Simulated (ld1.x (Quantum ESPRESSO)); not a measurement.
# An ultrasoft potential for lutetium, from input to tests

Task: generate the file, and judge it by its errors in other configurations, its logarithmic derivatives, its ghosts and its cutoff.

The numbers are computed with ld1.x (Quantum ESPRESSO) 7.5 (PBEsol, scalar-relativistic, spin-unpolarised reference atom).

## (1) Starting point

Typed settings, in words:

* element: lutetium (Lu, Z = 71)
* type: ultrasoft
* frozen core: [Kr] 4d10
* valence charge: 25
* reference configuration: 4f13 5s2 5p6 5d2 6s2 6p0
* partial waves: 5s (bound): rcut 1.90, rcutus 2.00 bohr; 6s (bound): rcut 1.90, rcutus 2.00 bohr; 5p (bound): rcut 2.05, rcutus 2.65 bohr; 6p (bound, empty): rcut 2.05, rcutus 2.65 bohr; 5d (bound): rcut 1.80, rcutus 2.00 bohr; 5d channel at 3.55 Ry: rcut 1.80, rcutus 2.00 bohr; 4f (bound): rcut 0.50, rcutus 0.60 bohr; 4f channel at -0.4 Ry: rcut 0.50, rcutus 0.60 bohr
* local potential: all-electron potential smoothed inside 1.10 bohr (lloc = -1)
* core correction: not asked for
* augmentation charge: built from norm-conserving waves at rcut, not smoothed further

An earlier all-electron run gives the scale for the radii.

All-electron outer shells of the reference configuration (PBEsol, scalar-relativistic, ld1.x):

```tsv
shell	level (eV)	outermost node (bohr)	outermost maximum (bohr)
4p	-366.20	0.25	0.47
4d	-199.88	0.23	0.48
5s	-65.20	0.57	1.04
5p	-34.88	0.61	1.18
4f	-16.81	–	0.47
6s	-5.03	1.39	2.93
5d	-2.83	0.68	1.71
6p	-1.36	1.68	4.05
```

## (2) Generation

Input file Lu.in:

```
 &input
   title='Lu', zed=71., rel=1, dft='PBESOL', iswitch=3,
   config='[Xe] 4f13 5d2 6s2 6p0',
   nld=4, rlderiv=2.90, eminld=-7.0, emaxld=5.0, deld=0.02
 /
 &inputp
   pseudotype=3, tm=.true., lloc=-1, rcloc=1.10,
   nlcc=.false.,
   file_pseudopw='Lu.UPF', file_wfcaegen='ae.wfc', file_wfcncgen='nc.wfc', file_beta='beta', file_chi='chi', file_wfcusgen='us.wfc'
 /
8
5S  1  0   2.00   0.00  1.90  2.00  0.0
6S  2  0   2.00   0.00  1.90  2.00  0.0
5P  2  1   6.00   0.00  2.05  2.65  0.0
6P  3  1   0.00   0.00  2.05  2.65  0.0
5D  3  2   2.00   0.00  1.80  2.00  0.0
5D  3  2   0.00   3.55  1.80  2.00  0.0
4F  4  3  13.00   0.00  0.50  0.60  0.0
4F  4  3   0.00  -0.40  0.50  0.60  0.0
 &test
   configts(1)='4f13 5s2 5p6 5d2 6s2 6p0'
 /
```

Run with:

```console
$ ld1.x < Lu.in > Lu.out
```

Output in Lu.out (without the banner and most projector matrices):

```text
     Program LD1 v.7.5
     --------------------------- All-electron run ----------------------------

     Lu
     scalar relativistic calculation

     atomic number is 71.00
     dft =PBESOL   lsd =0 sic =0 latt =0  beta=0.20 tr2=1.0E-14
     Exchange-correlation= PBESOL
                           (   1   4  10   8   0   0   0)
     mesh =1271 r(mesh) = 100.71756 a.u. xmin = -7.00 dx = 0.01250
     1 Ry =  13.60569312 eV, c = 137.03599908

     n l     nl                  e(Ry)          e(Ha)          e(eV)
     1 0     1S 1( 2.00)     -4647.3087     -2323.6544    -63229.8562
     2 0     2S 1( 2.00)      -791.6037      -395.8019    -10770.3173
     2 1     2P 1( 6.00)      -696.5061      -348.2530     -9476.4476
     3 0     3S 1( 2.00)      -179.9066       -89.9533     -2447.7546
     3 1     3P 1( 6.00)      -151.3759       -75.6880     -2059.5741
     4 0     4S 1( 2.00)       -36.2906       -18.1453      -493.7591
     4 1     4P 1( 6.00)       -26.9155       -13.4577      -366.2034
     3 2     3D 1(10.00)      -117.1189       -58.5594     -1593.4837
     5 0     5S 1( 2.00)        -4.7921        -2.3960       -65.1993
     5 1     5P 1( 6.00)        -2.5636        -1.2818       -34.8797
     4 2     4D 1(10.00)       -14.6909        -7.3454      -199.8795
     4 3     4F 1(13.00)        -1.2354        -0.6177       -16.8088
     5 2     5D 1( 2.00)        -0.2079        -0.1039        -2.8281
     6 0     6S 1( 2.00)        -0.3698        -0.1849        -5.0321
     6 1     6P 1( 0.00)        -0.1003        -0.0502        -1.3652

     final scf error:  2.5E-15 reached in  32 iterations

     Etot =  -29116.966523 Ry,  -14558.483261 Ha, -396156.511179 eV

     Ekin =   31818.235370 Ry,   15909.117685 Ha,  432909.146158 eV
     Encl =  -71729.520705 Ry,  -35864.760352 Ha, -975929.846565 eV
     Eh   =   11384.753376 Ry,    5692.376688 Ha,  154897.460711 eV
     Exc  =    -590.434564 Ry,    -295.217282 Ha,   -8033.271483 eV

     normalization and overlap integrals

     s(1S/1S) =  1.000000  <r> =   0.0193  <r2> =    0.0005  r(max) =   0.0121
     s(2S/2S) =  1.000000  <r> =   0.0819  <r2> =    0.0079  r(max) =   0.0689
     s(2P/2P) =  1.000000  <r> =   0.0729  <r2> =    0.0065  r(max) =   0.0564
     s(3S/3S) =  1.000000  <r> =   0.2127  <r2> =    0.0517  r(max) =   0.1969
     s(3P/3P) =  1.000000  <r> =   0.2124  <r2> =    0.0523  r(max) =   0.1920
     s(4S/4S) =  1.000000  <r> =   0.4775  <r2> =    0.2575  r(max) =   0.4437
     s(4P/4P) =  1.000000  <r> =   0.5071  <r2> =    0.2927  r(max) =   0.4664
     s(3D/3D) =  1.000000  <r> =   0.1925  <r2> =    0.0435  r(max) =   0.1572
     s(5S/5S) =  1.000000  <r> =   1.1542  <r2> =    1.4994  r(max) =   1.0380
     s(5P/5P) =  1.000000  <r> =   1.3622  <r2> =    2.1113  r(max) =   1.1762
     s(4D/4D) =  1.000000  <r> =   0.5457  <r2> =    0.3455  r(max) =   0.4782
     s(4F/4F) =  1.000000  <r> =   0.6912  <r2> =    0.6187  r(max) =   0.4664
     s(5D/5D) =  1.000000  <r> =   2.5013  <r2> =    7.8186  r(max) =   1.7114
     s(6S/6S) =  1.000000  <r> =   3.4806  <r2> =   13.8086  r(max) =   2.9295
     s(6P/6P) =  1.000000  <r> =   5.1046  <r2> =   30.4306  r(max) =   4.0545

     ------------------------ End of All-electron run ------------------------

     --------------------- Generating US pseudopotential ---------------------

      Generating local potential from pseudized AE potential:
      Matching radius rcloc =   1.1000

      Local pseudo, rcloc= 1.091 Estimated cut-off energy=    20.85 Ry

      Wfc   5S  rcut= 1.891  Using Troullier-Martins method
      Wfc-us  5S rcutus= 1.988  Estimated cut-off energy=    14.21 Ry

      Wfc   6S  rcut= 1.891  Using Troullier-Martins method
      Wfc-us  6S rcutus= 1.988  Estimated cut-off energy=    28.86 Ry

      Wfc   5P  rcut= 2.039  Using Troullier-Martins method
      Wfc-us  5P rcutus= 2.618  Estimated cut-off energy=    12.87 Ry

      Wfc   6P  rcut= 2.039  Using Troullier-Martins method
      Wfc-us  6P rcutus= 2.618  Estimated cut-off energy=    24.17 Ry

      Wfc   5D  rcut= 1.799  Using Troullier-Martins method
      Wfc-us  5D rcutus= 1.988  Estimated cut-off energy=    28.42 Ry
     Message from routine find_coeff:
     giving up minimization, the error is still 0.1853E+03

      Wfc   5D  rcut= 1.799  Using Troullier-Martins method
      Wfc-us  5D rcutus= 1.988  Estimated cut-off energy=    49.29 Ry

      Wfc   4F  rcut= 0.503  Using Troullier-Martins method
      Wfc-us  4F rcutus= 0.599  Estimated cut-off energy=   430.80 Ry

      Wfc   4F  rcut= 0.503  Using Troullier-Martins method
      Wfc-us  4F rcutus= 0.599  Estimated cut-off energy=   433.34 Ry

     ------------------- End of pseudopotential generation -------------------

     [... the all-electron block is printed once more ...]


     Computing logarithmic derivative in   2.91127

       Warning: n=2, l=1 expected 0 nodes, found 1
       Setting wfc to zero for this iteration
       (This warning will only be printed once per wavefunction)

     Message from routine run_pseudo:
     Warning: convergence not achieved

       Warning: n=3, l=1 expected 1 nodes, found 2
       Setting wfc to zero for this iteration
       (This warning will only be printed once per wavefunction)

       Zero norm: self consistency problem; state:  6 (l=  1, j=0.0)
     Computing logarithmic derivative in   2.91127
     Computing the partial wave expansion
     R is outside the sphere for l=    0 j= 0.00
     R is outside the sphere for l=    0 j= 0.00
     R is outside the sphere for l=    1 j= 0.00
     R is outside the sphere for l=    1 j= 0.00
     R is outside the sphere for l=    2 j= 0.00
     R is outside the sphere for l=    2 j= 0.00
     R is outside the sphere for l=    3 j= 0.00
     R is outside the sphere for l=    3 j= 0.00

     ---------------------- Testing the pseudopotential ----------------------

     Lu
     scalar relativistic calculation

     atomic number is 71.00   valence charge is 25.00
     dft =PBESOL   lsd =0 sic =0 latt =0  beta=0.20 tr2=1.0E-14
     mesh =1271 r(mesh) = 100.71756 xmin = -7.00 dx = 0.01250

     n l     nl             e AE (Ry)        e PS (Ry)    De AE-PS (Ry)
     4 3     4F   1(13.00)       -1.23542       -1.37517        0.13975  !
     1 0     5S   1( 2.00)       -4.79206       -4.90858        0.11652  !
     2 1     5P   1( 6.00)       -2.56361       -2.67062        0.10702  !
     3 2     5D   1( 2.00)       -0.20786       -0.28183        0.07397  !
     2 0     6S   1( 2.00)       -0.36985       -0.31774       -0.05210  !
     3 1     6P   1( 0.00)       -0.10034       -0.10034        0.00000

     eps = 7.1E-11  iter =201

     Etot =  -29116.966523 Ry,  -14558.483261 Ha, -396156.511179 eV
     Etotps =  -548.623562 Ry,    -274.311781 Ha,   -7464.403828 eV

     Ekin =     544.300271 Ry,     272.150135 Ha,    7405.582452 eV
     Encl =   -1413.576057 Ry,    -706.788029 Ha,  -19232.682039 eV
     Ehrt =     518.185131 Ry,     259.092566 Ha,    7050.267880 eV
     Ecxc =     -46.265657 Ry,     -23.132828 Ha,    -629.476328 eV
     Epseu=    -151.267251 Ry,     -75.633625 Ha,   -2058.095792 eV

     ---------------------- End of pseudopotential test ----------------------
```

It took 6.2 s on 1 thread of Neoverse-V2, shared host. (Generation and the later configuration tests together.)

All-electron and pseudo partial waves u(r) = r·R(r), from the program's wave files:

```tsv
r (bohr)	6p AE	6p PS	4f AE	4f PS
0.132	0.0693	0.0271	0.2643	0.0503
0.265	-0.0293	0.1047	0.8810	0.4961
0.398	-0.1136	0.2195	1.1888	1.0951
0.530	-0.0528	0.3513	1.1979	1.2009
0.663	0.0532	0.4800	1.0753	1.0753
0.795	0.1387	0.5831	0.9193	0.9193
0.928	0.1861	0.6460	0.7676	0.7676
1.060	0.1966	0.6583	0.6354	0.6354
1.193	0.1790	0.6194	0.5228	0.5228
1.325	0.1424	0.5363	0.4301	0.4301
1.458	0.0937	0.4203	0.3534	0.3534
1.590	0.0393	0.2883	0.2911	0.2911
1.723	-0.0175	0.1539	0.2399	0.2399
1.855	-0.0733	0.0316	0.1983	0.1983
1.988	-0.1272	-0.0726	0.1641	0.1641
2.120	-0.1774	-0.1544	0.1363	0.1363
2.252	-0.2236	-0.2168	0.1135	0.1135
2.385	-0.2660	-0.2650	0.0947	0.0947
2.518	-0.3041	-0.3041	0.0791	0.0791
2.650	-0.3378	-0.3378	0.0664	0.0664
2.782	-0.3674	-0.3674	0.0558	0.0558
2.915	-0.3933	-0.3933	0.0469	0.0469
3.048	-0.4154	-0.4154	0.0396	0.0396
3.180	-0.4339	-0.4339	0.0334	0.0334
3.312	-0.4492	-0.4492	0.0283	0.0283
3.445	-0.4615	-0.4615	0.0239	0.0239
```

(Continued in part 2 of 2.)
